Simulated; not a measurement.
# Li3O: one candidate structure, part 2 of 3

Where does Li3O go from the start given, Li3N type (P6/mmm, No. 191)?

DFT PBE, scalar-relativistic, plane waves, PAW.

### 3 Relaxing cell and atoms

The input, input.yaml:

```yaml
crystal:
  lattice:
    - [3.6907280299, 0.0, 0.0]
    - [-1.845364015, 3.1962642324, 0.0]
    - [0.0, 0.0, 3.8951804448]
  atoms:
    - { symbol: Li, position: [0.0, 0.0, 0.5] }
    - { symbol: Li, position: [0.3333333333, 0.6666666667, 0.0] }
    - { symbol: Li, position: [0.6666666667, 0.3333333333, 0.0] }
    - { symbol: O, position: [0.0, 0.0, 0.0] }
basis:
  ecutwfc: 420
kpoints:
  mp_grid: { grid: [12, 12, 12] }
hamiltonian:
  xc: pbe
scf:
  occupations: { method: gaussian, width: 0.1 }
output:
  forces: true
  stress: true
  eigenvalues: true
relax:
  adjacent_minimum: "off"
  f_tol: 0.01
  max_steps: 80
  cell: { stress_tol: 0.05 }
```

Started as:

```console
$ dft run input.yaml --threads 1 --pin off --max-ram 2560MiB --backend cpu --events-out ev --progress --plain --runs-dir out
```

Log:

```text
Warning: RAYON_NUM_THREADS=1 ignored (pool sized by the plan → 1); use --threads N
Engine: dft, x86_64-unknown-linux-gnu
Pseudopotentials: kind: paw
Pseudopotential: Li, paw, valence charge 3, recommended cutoff 420 eV (normal), Li.paw
Pseudopotential: O, paw, valence charge 6, recommended cutoff 420 eV (normal), O.paw
Functional definition: PBE
  parameter kappa = 0.804
  parameter beta = 0.06672455060314922
  exchange = pbe_x(kappa = kappa, mu = beta*pi^2/3)
  correlation = pbe_c(beta = beta)
Crystal: 4 atoms, lattice volume = 45.950 Å³
Basis set: ecut = 420 eV, 889 PW (Γ), exchange–correlation on 50×50×54 points (8 copies of the dense FFT grid, shifted against one another)
Bands: 12, of which v1, the nominal top of the filled ones, is band 8 counted from 1 (7 counted from 0)
Symmetry: 24 space group operations
Space group: P6/mmm (ITA 191), of the structure as read, at distance tolerance 3.6e-5 Å
k-points: 133 of 1728
Non-local potential: Li, projectors of the file, l = 0: 3, l = 1: 2, l = 2: 1
Non-local potential: O, projectors of the file, l = 0: 2, l = 1: 2, l = 2: 1
PAW form: soft (Blöchl's): semilocal exchange-correlation on the pseudo side does not see the compensation charge
PAW one-centre angular grid: Li, 110 points (default); XC on 64 Gauss nodes
PAW one-centre angular grid: O, 110 points (default); XC on 64 Gauss nodes
Initial density: superposition of atomic densities (neutral atoms: chi_scale 0, normalization atom), corrected by the library's trained network
Initial wavefunctions: pseudopotential atomic-orbital guess
Functional: x = pbe(κ = 0.804, μ = 0.2195149727645171), c = pbe(β = 0.06672455060314922)
SCF iter   1: F=—  HF=-1183.431990 eV  |F-HF|=—  |Δ(HF+E_count)|=         —  Δρ=5.27e-3  dr2=1.99e-2  ethr=1.77e-3  ⟨swp⟩=4.5  Hψ=7950  notcnv=0
preconditioner: auto → none  [metal: Δε(μ)=0.007 eV  Ē_g=8.957 eV  σ=0.100 eV  W_gap=0.04  n_scr=8 (ndim 8)  ℏωp=14.5 eV  f_vac=0.000  D(μ)=1.76/eV (n_scr^D=20)  sad-step TF]
SCF iter   2: F=—  HF=-1183.429355 eV  |F-HF|=—  |Δ(HF+E_count)|=   2.64e-3  Δρ=3.27e-3  dr2=1.11e-2  ethr=1.33e-4  ⟨swp⟩=1.0  Hψ=2660  notcnv=0
SCF iter   3: F=—  HF=-1183.426197 eV  |F-HF|=—  |Δ(HF+E_count)|=   3.16e-3  Δρ=1.51e-3  dr2=2.06e-3  ethr=7.39e-5  ⟨swp⟩=1.1  Hψ=1575  notcnv=0
SCF iter   4: F=—  HF=-1183.425634 eV  |F-HF|=—  |Δ(HF+E_count)|=   5.64e-4  Δρ=2.67e-4  dr2=8.34e-6  ethr=1.37e-5  ⟨swp⟩=2.1  Hψ=1868  notcnv=0
SCF iter   5: F=—  HF=-1183.425432 eV  |F-HF|=—  |Δ(HF+E_count)|=   2.01e-4  Δρ=2.48e-5  dr2=1.64e-7  ethr=5.56e-8  ⟨swp⟩=2.0  Hψ=2312  notcnv=0
SCF iter   6: F=-1183.425433 eV  HF=-1183.425433 eV  |F-HF|=1.20e-9  |Δ(HF+E_count)|=   1.06e-7  Δρ=4.53e-6  dr2=6.31e-9  ethr=6.67e-10  ⟨swp⟩=4.8  Hψ=6345  notcnv=0
SCF 1 converged in 6 iterations: F = -1183.425433 eV  dr2 = 6.31e-9
relax step   1: F+E_penalty+E_count = -1183.42543259 eV  Δ(F+E_penalty+E_count) = +0.000e0 eV  max|allowed force component| = 1.411e-16 eV/Å  Δτ_max = 0.0000 Å  P = -1.207 GPa  Ω = 45.950 Å³  (6 SCF iters, dr2 threshold 1.00e-7 eV, accepted)
Crystal: 4 atoms, lattice volume = 45.526 Å³
Initial density: handed on by an earlier stage of this run
Initial wavefunctions: those handed on with the density
iter 1 solved again at ethr=5.54e-7 eV; its pass at ethr=3.10e-3 eV (dr2=8.31e-5 eV) is discarded
SCF iter   1: F=—  HF=-1183.431125 eV  |F-HF|=—  |Δ(HF+E_count)|=         —  Δρ=5.32e-4  dr2=1.06e-4  ethr=5.54e-7  ⟨swp⟩=2.0  Hψ=10701  notcnv=0
preconditioner: auto → none  [metal: Δε(μ)=0.013 eV  Ē_g=8.962 eV  σ=0.100 eV  W_gap=0.07  n_scr=8 (ndim 8)  ℏωp=14.6 eV  f_vac=0.000  D(μ)=1.72/eV (n_scr^D=20)]
SCF iter   2: F=—  HF=-1183.430895 eV  |F-HF|=—  |Δ(HF+E_count)|=   2.30e-4  Δρ=2.01e-4  dr2=1.39e-5  ethr=5.54e-7  ⟨swp⟩=2.6  Hψ=2103  notcnv=0
iter 3 did not close the SCF: its close was put off for the readings that it lacked (scf_convergence_deferred on its scf_iter line)
SCF iter   3: F=-1183.430891 eV  HF=-1183.430891 eV  |F-HF|=6.40e-8  |Δ(HF+E_count)|=   4.24e-6  Δρ=2.62e-5  dr2=1.91e-7  ethr=9.29e-8  ⟨swp⟩=2.3  Hψ=2145  notcnv=0
iter 4 did not close the SCF: its close was put off for the readings that it lacked (scf_convergence_deferred on its scf_iter line)
SCF iter   4: F=-1183.430891 eV  HF=-1183.430891 eV  |F-HF|=3.83e-9  |Δ(HF+E_count)|=   1.08e-7  Δρ=4.02e-6  dr2=5.51e-9  ethr=1.28e-9  ⟨swp⟩=2.4  Hψ=2393  notcnv=0
iter 5 did not close the SCF: its close was put off for the readings that it lacked (scf_convergence_deferred on its scf_iter line)
SCF iter   5: F=-1183.430891 eV  HF=-1183.430891 eV  |F-HF|=1.59e-12  |Δ(HF+E_count)|=   4.67e-9  Δρ=1.92e-7  dr2=8.10e-12  ethr=3.67e-11  ⟨swp⟩=2.5  Hψ=2475  notcnv=0
SCF iter   6: F=-1183.430891 eV  HF=-1183.430891 eV  |F-HF|=4.55e-13  |Δ(HF+E_count)|=  3.41e-12  Δρ=2.36e-8  dr2=9.09e-14  ethr=1.00e-12  ⟨swp⟩=1.0  Hψ=3724  notcnv=0
SCF 2 converged in 6 iterations: F = -1183.430891 eV  dr2 = 9.09e-14
relax step   2: F+E_penalty+E_count = -1183.43089069 eV  Δ(F+E_penalty+E_count) = -5.458e-3 eV  max|allowed force component| = 1.226e-16 eV/Å  Δτ_max = 0.0000 Å  P = -0.835 GPa  Ω = 45.526 Å³  energy of the carried Pulay correction = +6.606e-4 eV  (6 SCF iters, dr2 threshold 4.00e-7 eV, accepted)
Crystal: 4 atoms, lattice volume = 44.604 Å³
Basis set: ecut = 420 eV, 853 PW (Γ), exchange–correlation on 50×50×54 points (8 copies of the dense FFT grid, shifted against one another)
iter 1 solved again at ethr=1.22e-5 eV; its pass at ethr=3.10e-3 eV (dr2=1.83e-3 eV) is discarded
SCF iter   1: F=—  HF=-1183.440408 eV  |F-HF|=—  |Δ(HF+E_count)|=         —  Δρ=2.62e-3  dr2=2.19e-3  ethr=1.22e-5  ⟨swp⟩=1.0  Hψ=11078  notcnv=0
preconditioner: auto → none  [metal: Δε(μ)=0.009 eV  Ē_g=9.157 eV  σ=0.100 eV  W_gap=0.05  n_scr=8 (ndim 8)  ℏωp=14.7 eV  f_vac=0.000  D(μ)=1.68/eV (n_scr^D=20)]
SCF iter   2: F=—  HF=-1183.439750 eV  |F-HF|=—  |Δ(HF+E_count)|=   6.58e-4  Δρ=1.06e-3  dr2=3.20e-4  ethr=1.22e-5  ⟨swp⟩=2.2  Hψ=2045  notcnv=0
SCF iter   3: F=—  HF=-1183.439492 eV  |F-HF|=—  |Δ(HF+E_count)|=   2.58e-4  Δρ=1.15e-4  dr2=3.21e-6  ethr=2.13e-6  ⟨swp⟩=2.4  Hψ=2197  notcnv=0
iter 4 did not close the SCF: its close was put off for the readings that it lacked (scf_convergence_deferred on its scf_iter line)
SCF iter   4: F=-1183.439494 eV  HF=-1183.439494 eV  |F-HF|=1.14e-7  |Δ(HF+E_count)|=   2.17e-6  Δρ=2.44e-5  dr2=1.32e-7  ethr=2.14e-8  ⟨swp⟩=2.8  Hψ=2612  notcnv=0
iter 5 did not close the SCF: its close was put off for the readings that it lacked (scf_convergence_deferred on its scf_iter line)
SCF iter   5: F=-1183.439494 eV  HF=-1183.439494 eV  |F-HF|=4.87e-11  |Δ(HF+E_count)|=   1.26e-7  Δρ=7.92e-7  dr2=1.85e-10  ethr=8.80e-10  ⟨swp⟩=2.1  Hψ=2192  notcnv=0
SCF iter   6: F=-1183.439494 eV  HF=-1183.439494 eV  |F-HF|=5.68e-12  |Δ(HF+E_count)|=  5.32e-11  Δρ=1.66e-7  dr2=3.86e-12  ethr=1.23e-12  ⟨swp⟩=1.0  Hψ=4693  notcnv=0
SCF 3 converged in 6 iterations: F = -1183.439494 eV  dr2 = 3.86e-12
relax step   3: F+E_penalty+E_count = -1183.43949422 eV  Δ(F+E_penalty+E_count) = -8.604e-3 eV  max|allowed force component| = 1.226e-16 eV/Å  Δτ_max = 0.0000 Å  P = +0.042 GPa  Ω = 44.604 Å³  energy of the carried Pulay correction = +2.002e-3 eV  (6 SCF iters, dr2 threshold 4.00e-7 eV, accepted)
Crystal: 4 atoms, lattice volume = 44.632 Å³
iter 1 solved again at ethr=1.76e-7 eV; its pass at ethr=3.10e-3 eV (dr2=2.65e-5 eV) is discarded
SCF iter   1: F=—  HF=-1183.439903 eV  |F-HF|=—  |Δ(HF+E_count)|=         —  Δρ=4.35e-4  dr2=5.25e-5  ethr=1.76e-7  ⟨swp⟩=2.0  Hψ=10481  notcnv=0
eigensolver tolerance schedule calibrated: the retry pair's looser diagonalisation under-reported the residual by θ = 0.50 (0.12/decade); ethr = c·dr2/N_el runs at the constant in force after the calibration composes with the one it found (an armed cap, an earlier calibration), c = 7.3e-2
preconditioner: auto → none  [metal: Δε(μ)=0.014 eV  Ē_g=9.131 eV  σ=0.100 eV  W_gap=0.08  n_scr=8 (ndim 8)  ℏωp=14.7 eV  f_vac=0.000  D(μ)=1.69/eV (n_scr^D=20)]
SCF iter   2: F=—  HF=-1183.439702 eV  |F-HF|=—  |Δ(HF+E_count)|=   2.01e-4  Δρ=1.83e-4  dr2=8.26e-6  ethr=1.76e-7  ⟨swp⟩=2.0  Hψ=2317  notcnv=0
iter 3 did not close the SCF: its close was put off for the readings that it lacked (scf_convergence_deferred on its scf_iter line)
SCF iter   3: F=-1183.439701 eV  HF=-1183.439701 eV  |F-HF|=3.20e-8  |Δ(HF+E_count)|=   1.59e-6  Δρ=1.91e-5  dr2=8.85e-8  ethr=4.04e-8  ⟨swp⟩=2.0  Hψ=2189  notcnv=0
iter 4 did not close the SCF: its close was put off for the readings that it lacked (scf_convergence_deferred on its scf_iter line)
SCF iter   4: F=-1183.439701 eV  HF=-1183.439701 eV  |F-HF|=3.17e-9  |Δ(HF+E_count)|=   5.16e-8  Δρ=4.45e-6  dr2=3.81e-9  ethr=4.33e-10  ⟨swp⟩=2.5  Hψ=2350  notcnv=0
iter 5 did not close the SCF: its close was put off for the readings that it lacked (scf_convergence_deferred on its scf_iter line)
SCF iter   5: F=-1183.439701 eV  HF=-1183.439701 eV  |F-HF|=3.87e-12  |Δ(HF+E_count)|=   3.65e-9  Δρ=2.04e-7  dr2=1.04e-11  ethr=1.86e-11  ⟨swp⟩=2.5  Hψ=2607  notcnv=0
SCF iter   6: F=-1183.439701 eV  HF=-1183.439701 eV  |F-HF|=4.55e-13  |Δ(HF+E_count)|=  1.59e-12  Δρ=4.17e-8  dr2=2.90e-13  ethr=1.00e-12  ⟨swp⟩=1.0  Hψ=3727  notcnv=0
SCF 4 converged in 6 iterations: F = -1183.439701 eV  dr2 = 2.90e-13
relax step   4: F+E_penalty+E_count = -1183.43970093 eV  Δ(F+E_penalty+E_count) = -2.067e-4 eV  max|allowed force component| = 1.527e-16 eV/Å  Δτ_max = 0.0000 Å  P = +0.006 GPa  Ω = 44.632 Å³  energy of the carried Pulay correction = +1.987e-3 eV  (6 SCF iters, dr2 threshold 1.12e-7 eV, accepted)
Initial wavefunctions: pseudopotential atomic-orbital guess (no wavefunctions were taken with the density)
iter 1 solved again at ethr=3.26e-7 eV; its pass at ethr=3.10e-3 eV (dr2=4.89e-5 eV) is discarded
SCF iter   1: F=—  HF=-1183.438544 eV  |F-HF|=—  |Δ(HF+E_count)|=         —  Δρ=1.77e-4  dr2=1.74e-6  ethr=3.26e-7  ⟨swp⟩=2.2  Hψ=11568  notcnv=0
preconditioner: auto → none  [metal: Δε(μ)=0.014 eV  Ē_g=9.132 eV  σ=0.100 eV  W_gap=0.08  n_scr=8 (ndim 8)  ℏωp=14.7 eV  f_vac=0.000  D(μ)=1.69/eV (n_scr^D=20)]
SCF iter   2: F=—  HF=-1183.438371 eV  |F-HF|=—  |Δ(HF+E_count)|=   1.73e-4  Δρ=8.14e-5  dr2=3.13e-7  ethr=1.16e-8  ⟨swp⟩=2.0  Hψ=2599  notcnv=0
SCF iter   3: F=—  HF=-1183.438375 eV  |F-HF|=—  |Δ(HF+E_count)|=   3.92e-6  Δρ=1.54e-5  dr2=1.03e-8  ethr=2.08e-9  ⟨swp⟩=2.0  Hψ=2166  notcnv=0
SCF iter   4: F=—  HF=-1183.438375 eV  |F-HF|=—  |Δ(HF+E_count)|=   1.48e-7  Δρ=1.25e-6  dr2=1.89e-10  ethr=6.87e-11  ⟨swp⟩=2.0  Hψ=2200  notcnv=0
iter 5 did not close the SCF: its close was put off for the readings that it lacked (scf_convergence_deferred on its scf_iter line)
SCF iter   5: F=-1183.438375 eV  HF=-1183.438375 eV  |F-HF|=3.18e-12  |Δ(HF+E_count)|=  6.93e-10  Δρ=8.00e-8  dr2=6.70e-13  ethr=1.26e-12  ⟨swp⟩=2.0  Hψ=2236  notcnv=0
SCF iter   6: F=-1183.438375 eV  HF=-1183.438375 eV  |F-HF|=0.00e0  |Δ(HF+E_count)|=  2.96e-12  Δρ=1.20e-8  dr2=1.92e-14  ethr=1.00e-12  ⟨swp⟩=2.0  Hψ=4715  notcnv=0
SCF 5 converged in 6 iterations: F = -1183.438375 eV  dr2 = 1.92e-14
relax step   5: F+E_penalty+E_count = -1183.43837487 eV  Δ(F+E_penalty+E_count) = +1.326e-3 eV  max|allowed force component| = 1.457e-16 eV/Å  Δτ_max = 0.0000 Å  P = -0.056 GPa  Ω = 44.632 Å³  stress off target by 9.64e-2 GPa  SCF on the basis re-selected at this cell (its energy is not comparable with the rows above)  (6 SCF iters)
basis re-selected at this cell: Δ(F+E_penalty+E_count) = +1.326e-3 eV, ΔP = -0.062 GPa vs the last step (what re-selecting the basis moved, of the pressure what is left beyond the Pulay correction that the steps carried, after the strain that the cell walked since its last selection, with what the two solves' SCF thresholds leave and, on support functions, any second-order correction that the steps lacked; it is no measure of the basis error at this ecutwfc). This SCF's stress stands 9.64e-2 GPa from its target on what of the cell is left free (relax.cell.stress_tol is 5.00e-2 GPa) and its largest allowed force component is 1.46e-16 eV/Å (relax.f_tol is 1.00e-2 eV/Å): not within both, so this SCF does not close the relaxation
Crystal: 4 atoms, lattice volume = 44.571 Å³
iter 1 solved again at ethr=3.32e-8 eV; its pass at ethr=3.10e-3 eV (dr2=4.99e-6 eV) is discarded
SCF iter   1: F=—  HF=-1183.438685 eV  |F-HF|=—  |Δ(HF+E_count)|=         —  Δρ=1.49e-4  dr2=7.33e-6  ethr=3.32e-8  ⟨swp⟩=2.0  Hψ=10361  notcnv=0
preconditioner: auto → none  [metal: Δε(μ)=0.014 eV  Ē_g=9.145 eV  σ=0.100 eV  W_gap=0.08  n_scr=8 (ndim 8)  ℏωp=14.7 eV  f_vac=0.000  D(μ)=1.69/eV (n_scr^D=20)]
SCF iter   2: F=—  HF=-1183.438497 eV  |F-HF|=—  |Δ(HF+E_count)|=   1.88e-4  Δρ=6.07e-5  dr2=1.15e-6  ethr=3.32e-8  ⟨swp⟩=2.0  Hψ=2599  notcnv=0
iter 3 did not close the SCF: its close was put off for the readings that it lacked (scf_convergence_deferred on its scf_iter line)
SCF iter   3: F=-1183.438497 eV  HF=-1183.438497 eV  |F-HF|=5.88e-9  |Δ(HF+E_count)|=   2.98e-7  Δρ=6.37e-6  dr2=9.09e-9  ethr=7.66e-9  ⟨swp⟩=2.0  Hψ=2199  notcnv=0
iter 4 did not close the SCF: its close was put off for the readings that it lacked (scf_convergence_deferred on its scf_iter line)
SCF iter   4: F=-1183.438497 eV  HF=-1183.438497 eV  |F-HF|=8.16e-11  |Δ(HF+E_count)|=   6.55e-9  Δρ=1.48e-6  dr2=7.33e-10  ethr=6.06e-11  ⟨swp⟩=2.1  Hψ=2389  notcnv=0
iter 5 did not close the SCF: its close was put off for the readings that it lacked (scf_convergence_deferred on its scf_iter line)
SCF iter   5: F=-1183.438497 eV  HF=-1183.438497 eV  |F-HF|=1.05e-11  |Δ(HF+E_count)|=  3.64e-10  Δρ=3.19e-7  dr2=2.36e-11  ethr=4.88e-12  ⟨swp⟩=2.2  Hψ=2147  notcnv=0
SCF iter   6: F=-1183.438497 eV  HF=-1183.438497 eV  |F-HF|=0.00e0  |Δ(HF+E_count)|=  2.05e-12  Δρ=1.89e-8  dr2=5.87e-14  ethr=1.00e-12  ⟨swp⟩=1.0  Hψ=3724  notcnv=0
SCF 6 converged in 6 iterations: F = -1183.438497 eV  dr2 = 5.87e-14
relax step   6: F+E_penalty+E_count = -1183.43849712 eV  Δ(F+E_penalty+E_count) = -1.222e-4 eV  max|allowed force component| = 1.133e-16 eV/Å  Δτ_max = 0.0000 Å  P = +0.009 GPa  Ω = 44.571 Å³  energy of the carried Pulay correction = +9.192e-5 eV  (6 SCF iters, dr2 threshold 2.32e-8 eV, accepted)
iter 1 solved again at ethr=3.61e-7 eV; its pass at ethr=3.10e-3 eV (dr2=5.41e-5 eV) is discarded
SCF iter   1: F=—  HF=-1183.438568 eV  |F-HF|=—  |Δ(HF+E_count)|=         —  Δρ=4.17e-5  dr2=4.62e-8  ethr=3.61e-7  ⟨swp⟩=2.1  Hψ=11461  notcnv=0
eigensolver tolerance schedule: the retry pair's looser diagonalisation over-reported the residual by 1170.20 of it (diagonalisation noise at 0.16 of the residual, at the tolerance the schedule requests for it); recorded, not acted on — ethr = c·dr2/N_el stays at c = 1.0e-1
preconditioner: auto → none  [metal: Δε(μ)=0.014 eV  Ē_g=9.144 eV  σ=0.100 eV  W_gap=0.08  n_scr=8 (ndim 8)  ℏωp=14.7 eV  f_vac=0.000  D(μ)=1.69/eV (n_scr^D=20)]
SCF iter   2: F=—  HF=-1183.438387 eV  |F-HF|=—  |Δ(HF+E_count)|=   1.81e-4  Δρ=2.04e-5  dr2=1.23e-8  ethr=3.08e-10  ⟨swp⟩=2.8  Hψ=3173  notcnv=0
SCF iter   3: F=—  HF=-1183.438388 eV  |F-HF|=—  |Δ(HF+E_count)|=   1.10e-6  Δρ=1.18e-5  dr2=3.07e-9  ethr=8.23e-11  ⟨swp⟩=1.2  Hψ=1734  notcnv=0
iter 4 did not close the SCF: its close was put off for the readings that it lacked (scf_convergence_deferred on its scf_iter line)
SCF iter   4: F=-1183.438388 eV  HF=-1183.438388 eV  |F-HF|=1.30e-11  |Δ(HF+E_count)|=   5.76e-7  Δρ=3.90e-7  dr2=3.42e-11  ethr=2.04e-11  ⟨swp⟩=2.0  Hψ=2333  notcnv=0
iter 5 did not close the SCF: its close was put off for the readings that it lacked (scf_convergence_deferred on its scf_iter line)
SCF iter   5: F=-1183.438388 eV  HF=-1183.438388 eV  |F-HF|=7.73e-12  |Δ(HF+E_count)|=  1.68e-11  Δρ=1.92e-7  dr2=6.74e-12  ethr=1.00e-12  ⟨swp⟩=1.0  Hψ=1596  notcnv=0
SCF iter   6: F=-1183.438388 eV  HF=-1183.438388 eV  |F-HF|=1.59e-12  |Δ(HF+E_count)|=  8.87e-12  Δρ=7.04e-8  dr2=7.67e-13  ethr=1.00e-12  ⟨swp⟩=2.0  Hψ=4713  notcnv=0
SCF 7 converged in 6 iterations: F = -1183.438388 eV  dr2 = 7.67e-13
relax step   7: F+E_penalty+E_count = -1183.43838830 eV  Δ(F+E_penalty+E_count) = +1.088e-4 eV  max|allowed force component| = 1.018e-16 eV/Å  Δτ_max = 0.0000 Å  P = +0.006 GPa  Ω = 44.571 Å³  stress off target by 1.05e-2 GPa  SCF on the basis re-selected at this cell (its energy is not comparable with the rows above)  (6 SCF iters)
basis re-selected at this cell: Δ(F+E_penalty+E_count) = +1.088e-4 eV, ΔP = -0.002 GPa vs the last step (what re-selecting the basis moved, of the pressure what is left beyond the Pulay correction that the steps carried, after the strain that the cell walked since its last selection, with what the two solves' SCF thresholds leave and, on support functions, any second-order correction that the steps lacked; it is no measure of the basis error at this ecutwfc). This SCF's stress stands 1.05e-2 GPa from its target on what of the cell is left free (relax.cell.stress_tol is 5.00e-2 GPa) and its largest allowed force component is 1.02e-16 eV/Å (relax.f_tol is 1.00e-2 eV/Å): within both
SCF converged after 6 iterations
Free energy (F): -1183.438388 eV
Harris-Foulkes:  -1183.438388 eV  (|F-HF|=1.59e-12)
Internal energy: -1183.429956 eV  (E = F + TS)
E sigma→0 (E₀):  -1183.434172 eV
Entropy (-TS):   -0.008433 eV (-2.108 meV/atom)
Fermi energy:    4.095459 eV
--- Per-component energies (eV) ---
  E_band       = -283.914198
  E_kinetic    = 242.783543
  E_local      = -852.634340  (includes V_loc(G=0)·N_el)
  E_nonlocal   = -51.476156
  E_hartree    = 294.095070
  E_xc         = -107.292812
  E_vxc        = -137.370070  (∫ρ·V_xc dr)
  E_paw        = -220.892990  (= ΣΔE_a)
  E_vpaw       = -73.409809  (= ΣTr[D̂ρ^β])
  E_aug_tail   = 0.002484  (compensation charges beyond the density's cutoff)
  E_ewald      = -488.014755
  E_smearing   = -0.008433  (= −TS)
  E_closure    = -0.000000  (closes the sum)
  Σ components = -1183.438388   (vs F -1183.438388, Δ=0.00e0)
--- Forces (eV/Å), atoms counted from 1 ---
  atom   1  Li     0.00000000     0.00000000     0.00000000
  atom   2  Li     0.00000000     0.00000000     0.00000000
  atom   3  Li    -0.00000000    -0.00000000     0.00000000
  atom   4  O      0.00000000     0.00000000     0.00000000
  max |Σ_I F_I| component: 3.70e-17 eV/Å
--- Stress (GPa, compression-positive) ---
        0.004266      -0.000000       0.000000
       -0.000000       0.004266       0.000000
        0.000000       0.000000       0.010533
  P = ⅓ Tr σ = 0.0064 GPa (0.064 kbar)
--- Band table (eV; the first three rows and the last of 133) ---
  k-point 0: bands = ["-43.1297", "-42.7747", "-41.7381", "-14.4369", "-0.7395", "-0.0635", "-0.0635", "2.4837", "9.0862", "9.5538", "9.5538", "14.0474"]
  k-point 1: bands = ["-43.1297", "-42.7747", "-41.7381", "-14.4402", "-0.7876", "-0.0578", "-0.0578", "2.6019", "8.9604", "9.5906", "9.5906", "14.0921"]
  k-point 2: bands = ["-43.1295", "-42.7747", "-41.7381", "-14.4493", "-0.9068", "-0.0421", "-0.0421", "2.9248", "8.6285", "9.6958", "9.6958", "13.8599"]
  k-point 132: bands = ["-42.9502", "-42.9502", "-41.7359", "-14.4965", "-0.8054", "-0.8054", "0.0913", "4.7776", "4.7776", "9.8357", "11.2976", "11.2976"]
--- Relaxed structure (5 steps of the walk, 5 accepted, 2 SCFs on fresh bases) ---
  F+E_penalty+E_count = -1183.43838830 eV   max|allowed force component| = 1.018e-16 eV/Å   (the final SCF, on the basis selected at the relaxed cell)
  cell:  # Å, volume = 44.5715 Å³
    - [3.6086436324242483, 2.8225546295811652e-11, 0.0]
    - [-1.8043218162365682, 3.125177058870241, 0.0]
    - [0.0, 0.0, 3.952196623570847]
  atoms:
    - { symbol: Li, position: [1.3239464589805463e-35, 1.50639137158316e-35, 0.5] }
    - { symbol: Li, position: [0.33333333333333337, 0.6666666666666669, 0.0] }
    - { symbol: Li, position: [0.6666666666666667, 0.3333333333333333, 0.0] }
    - { symbol: O, position: [-6.275229719098693e-36, -6.527695943573195e-35, 0.0] }
```

Run time: 15 s. Hardware: 1 thread of Intel Xeon 6975P-C (Granite Rapids), shared host; peak memory 0.41 GiB.

Step by step:

```
step  energy from step 1 (eV/cell)  largest force component (eV/Å)  pressure (GPa)  volume (Å³)
   1                        0.0000                          0.0000           -1.21        45.95
   2                       -0.0055                          0.0000           -0.84        45.53
   3                       -0.0141                          0.0000            0.04        44.60
   4                       -0.0143                          0.0000            0.01        44.63
   5                       -0.0129                          0.0000           -0.06        44.63
   6                       -0.0131                          0.0000            0.01        44.57
   7                       -0.0130                          0.0000            0.01        44.57
```

Step 1 is the start. Steps 5, 7 each repeat the geometry before them on a plane-wave basis chosen anew, so the energy can jump there without any move.

|  | before | after | change |
| --- | --- | --- | --- |
| a (Å) | 3.691 | 3.609 | -2.2 % |
| b (Å) | 3.691 | 3.609 | -2.2 % |
| c (Å) | 3.895 | 3.952 | +1.5 % |
| volume (Å³/atom) | 11.49 | 11.14 | -3.0 % |
| shortest distance (Å) | 1.948 | 1.976 | +1.5 % |
| space group (0.01 Å) | P6/mmm | P6/mmm | same |

Forces and stress were held to the start's 24 operations: a distortion of lower symmetry was not tested.

(Part 2 of 3 ends here.)
